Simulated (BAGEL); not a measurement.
# NBrO (nitrosyl bromide): HF/def2-TZVP (density fitting with qzvpp-jkfit)

Aim: the vertical singlet–triplet gap of NBrO (nitrosyl bromide) at HF/def2-TZVP (density fitting with qzvpp-jkfit), from 2 runs. 

The calculation is run with BAGEL 1.2.2.

5 further runs of the same task are left out: 5 that didn't finish.

### 1 The molecule

NBrO: 3 atoms, total charge 0, spin state singlet. As SMILES, `O=NBr`. Geometry: relaxed at GFN2-xTB.

Bond lengths: O1–N2 1.157 Å, N2–Br3 1.983 Å. Angles: O1–N2–Br3 116.9°.

### 2 A single-point energy at HF/def2-TZVP (density fitting with qzvpp-jkfit)

Input file calc.json:

```json
{ "bagel" : [

{
  "title" : "molecule",
  "basis" : "def2-tzvp.json",
  "df_basis" : "qzvpp-jkfit",
  "angstrom" : "true",
  "geometry" : [
    { "atom" : "O", "xyz" : [    0.940720,   -0.638530,    0.448830 ] },
    { "atom" : "N", "xyz" : [   -0.074760,   -0.582070,   -0.103500 ] },
    { "atom" : "Br", "xyz" : [   -0.865960,    1.220600,   -0.345330 ] }
  ]
},
{
  "title" : "hf"
},
{
  "title" : "print",
  "file" : "orbitals.molden",
  "orbitals" : "true"
}

]}
```

The basis set def2-TZVP is read from a file made from the Basis Set Exchange's data (not shown).

On the command line:

```sh
$ BAGEL_NUM_THREADS=1 BAGEL calc.json > calc.out
```

The log of the run:

```text
* using 1 threads per process

  ===============================================================
  ===============================================================

  *** Geometry ***

  { "atom" : "O", "xyz" : [      1.777703,     -1.206647,      0.848166 ] },
  { "atom" : "N", "xyz" : [     -0.141276,     -1.099953,     -0.195587 ] },
  { "atom" : "Br", "xyz" : [     -1.636427,      2.306600,     -0.652579 ] },

  Number of auxiliary basis functions:      420

  Since a DF basis is specified, we compute 2- and 3-index integrals:
    o Being stored without compression. Storage requirement is 0.041 GB

  Number of basis functions:      110
  Number of electrons      :       50

    * METHOD: MOLECULE                             0.17

  *** RHF ***

  === Nuclear Repulsion ===
   145.6188358297

      * DIIS with orbital gradients will be used.

  === RHF iteration (def2-tzvp.json) ===
      0      -2701.54864670          0.01694021           0.06
      1      -2701.55536380          0.01810186           0.06
      2      -2701.66792487          0.00144850           0.06
      3      -2701.67122976          0.00065943           0.06
      4      -2701.67228354          0.00039892           0.06
      5      -2701.67269738          0.00017272           0.06
      6      -2701.67278677          0.00007649           0.06
      7      -2701.67279399          0.00002246           0.06
      8      -2701.67279444          0.00000812           0.06
      9      -2701.67279452          0.00000504           0.06
     10      -2701.67279454          0.00000207           0.06
     11      -2701.67279454          0.00000073           0.05
     12      -2701.67279454          0.00000033           0.05
     13      -2701.67279454          0.00000018           0.05
     14      -2701.67279454          0.00000007           0.06
     15      -2701.67279454          0.00000003           0.05
     16      -2701.67279454          0.00000002           0.06
     17      -2701.67279454          0.00000001           0.05
     18      -2701.67279454          0.00000000           0.06
    * SCF iteration converged.

    * Permanent dipole moment:
           (   -0.092623,     0.223301,    -0.026995) a.u.

    * METHOD: HF                                   1.28

    * METHOD: PRINT                                0.02

  ===============================================================
```

Run time: 1.7 s. Hardware: 1 thread of AMD EPYC 9R45 (Zen 5), shared host; peak memory 0.13 GiB.

### 3 The triplet at the same level

Input file hf.json:

```json
{ "bagel" : [

{
  "title" : "molecule",
  "basis" : "def2-tzvp.json",
  "df_basis" : "qzvpp-jkfit",
  "angstrom" : "true",
  "geometry" : [
    { "atom" : "O", "xyz" : [       0.940720,      -0.638530,       0.448830 ] },
    { "atom" : "N", "xyz" : [      -0.074760,      -0.582070,      -0.103500 ] },
    { "atom" : "Br", "xyz" : [      -0.865960,       1.220600,      -0.345330 ] }
  ]
},

{
  "title" : "uhf",
  "nopen" : 2
},

{
  "title" : "print",
  "file" : "orbitals.molden",
  "orbitals" : "true"
}

]}
```

The basis set def2-TZVP is read from a file made from the Basis Set Exchange's data (not shown).

On the command line:

```sh
$ BAGEL_NUM_THREADS=1 BAGEL hf.json > hf.out
```

The log of the run:

```text
* using 1 threads per process

  ===============================================================
  ===============================================================

  *** Geometry ***

  { "atom" : "O", "xyz" : [      1.777703,     -1.206647,      0.848166 ] },
  { "atom" : "N", "xyz" : [     -0.141276,     -1.099953,     -0.195587 ] },
  { "atom" : "Br", "xyz" : [     -1.636427,      2.306600,     -0.652579 ] },

  Number of auxiliary basis functions:      420

  Since a DF basis is specified, we compute 2- and 3-index integrals:
    o Being stored without compression. Storage requirement is 0.041 GB

  Number of basis functions:      110
  Number of electrons      :       50

    * METHOD: MOLECULE                             0.17

  *** Open-shell HF ***

  === Nuclear Repulsion ===
   145.6188358297

      * DIIS with orbital gradients will be used.

  === UHF iteration (def2-tzvp.json) ===
      0      -2701.49959856          0.02972436           0.12
      1      -2701.55107509          0.02947041           0.12
      2      -2701.57711191          0.02632671           0.12
      3      -2701.64890613          0.00128360           0.12
      4      -2701.65109475          0.00069387           0.12
      5      -2701.65235197          0.00052843           0.12
      6      -2701.65325440          0.00047588           0.11
      7      -2701.65411175          0.00042067           0.11
      8      -2701.65524213          0.00027684           0.11
      9      -2701.65549912          0.00019871           0.12
     10      -2701.65563459          0.00012310           0.11
     11      -2701.65564098          0.00007586           0.11
     12      -2701.65566081          0.00003749           0.11
     13      -2701.65566529          0.00001943           0.11
     14      -2701.65566779          0.00001267           0.11
     15      -2701.65566881          0.00000682           0.11
     16      -2701.65566902          0.00000455           0.11
     17      -2701.65566908          0.00000237           0.11
     18      -2701.65566909          0.00000145           0.11
     19      -2701.65566909          0.00000095           0.11
     20      -2701.65566910          0.00000059           0.11
     21      -2701.65566910          0.00000032           0.11
     22      -2701.65566910          0.00000022           0.11
     23      -2701.65566910          0.00000017           0.11
     24      -2701.65566910          0.00000012           0.11
     25      -2701.65566910          0.00000009           0.11
     26      -2701.65566910          0.00000006           0.11
     27      -2701.65566910          0.00000004           0.12
     28      -2701.65566910          0.00000003           0.12
     29      -2701.65566910          0.00000002           0.12
     30      -2701.65566910          0.00000001           0.12
     31      -2701.65566910          0.00000001           0.12
    * SCF iteration converged.

    * S^2 (UHF) is 2.1129

    * Permanent dipole moment:
           (    0.081599,    -0.098004,     0.034364) a.u.

    * METHOD: UHF                                  3.87

    * METHOD: PRINT                                0.02

  ===============================================================
```

Run time: 4.5 s. Hardware: 1 thread of AMD EPYC 9R45 (Zen 5), shared host; peak memory 0.13 GiB.

### 4 Results

Level: HF/def2-TZVP (density fitting with qzvpp-jkfit).

```
                                        quantity           value
                           singlet: total energy  -2701.67279 Eh
                          singlet: dipole moment          0.62 D
                            singlet: HOMO energy       -11.24 eV
                            singlet: LUMO energy         1.27 eV
                          singlet: HOMO–LUMO gap        12.51 eV
                           triplet: total energy  -2701.65567 Eh
                          triplet: dipole moment          0.34 D
                                   triplet: ⟨S²⟩           2.113
vertical energy of the triplet above the singlet        0.466 eV
```

**Reading.** At this shape the triplet lies 0.47 eV (45.0 kJ/mol) above the singlet. ⟨S²⟩ (triplet) is 2.11 where a pure triplet has 2.00: the reference is spin-contaminated.
